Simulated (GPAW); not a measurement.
Runs of GPAW 26.7.0 on NbSi. Symmetry: Fm-3m, No. 225, cubic system. The conventional cell has a = 5.148 Å, b = 5.148 Å, c = 5.148 Å, α = 90.00°, β = 90.00°, γ = 90.00°. Around Nb (site symmetry m-3m) lie 6 Si at 2.57 Å. Around Si (site symmetry m-3m) lie 6 Nb at 2.57 Å. The cell was built by a generator and needn't be a form met in nature.

```csv
level,potentials or basis,eigensolver,gap on the mesh (eV),pressure (GPa),relaxed volume (Å³/atom)
LDA,"the program's PAW data sets (release 1.2.1) made for this functional, pw",-,none,0.0,(b)
BLYP,"PAW data sets generated in the run's folder for this functional, pw",davidson,none,0.2,17.79
revPBE,"the program's PAW data sets (release 1.2.1) made for this functional, pw",-,none,0.0,17.25
PW91,"PAW data sets generated in the run's folder for this functional, pw",-,none,0.1,-
PBE,"GPAW PAW data sets (gpaw-data 1.2.1), pw",-,none,-0.1,-
SCAN,"GPAW PAW data sets (gpaw-data 1.2.1), pw",-,none,0.0,(a)
AM05,"PAW data sets generated in the run's folder for this functional, pw",-,none,0.1,16.45
RPBE,"the program's PAW data sets (release 1.2.1) made for this functional, pw",-,none,0.0,17.33
```

Alike in all rows: task relaxation of cell and atoms; no spin polarisation; cell relaxed; k mesh 8 × 8 × 8; cutoff (eV) 600; smearing fermi-dirac 0.05 eV.

Problem. Fill in the values left out.

Solution. (a) 16.77; (b) 16.24.

Caveats: the real-space grid changes only in steps as the cell moves; the relaxation stopped at its first step, so nothing moved (some runs); the PAW data sets were made with another functional, which shifts forces and pressure a little (some runs).

A k mesh can miss the band edges, and the runs leave out spin-orbit coupling on Nb.

A gap of «none» marks a metal or a gap under the smearing width.

Timing: 8 timed runs behind this (inputs of 2 atoms) needed 18 s to 3.3 min of wall time each (median 42 s), on one thread of Arm Neoverse V1. Of these: PBE cell relaxation, 18 s; PW91 cell relaxation, 21 s; RPBE cell relaxation, 41 s; BLYP cell relaxation, 42 s; LDA cell relaxation, 52 s; SCAN cell relaxation, 3.3 min. This isn't a like-for-like benchmark. The hosts were shared with other jobs, which can slow a run.
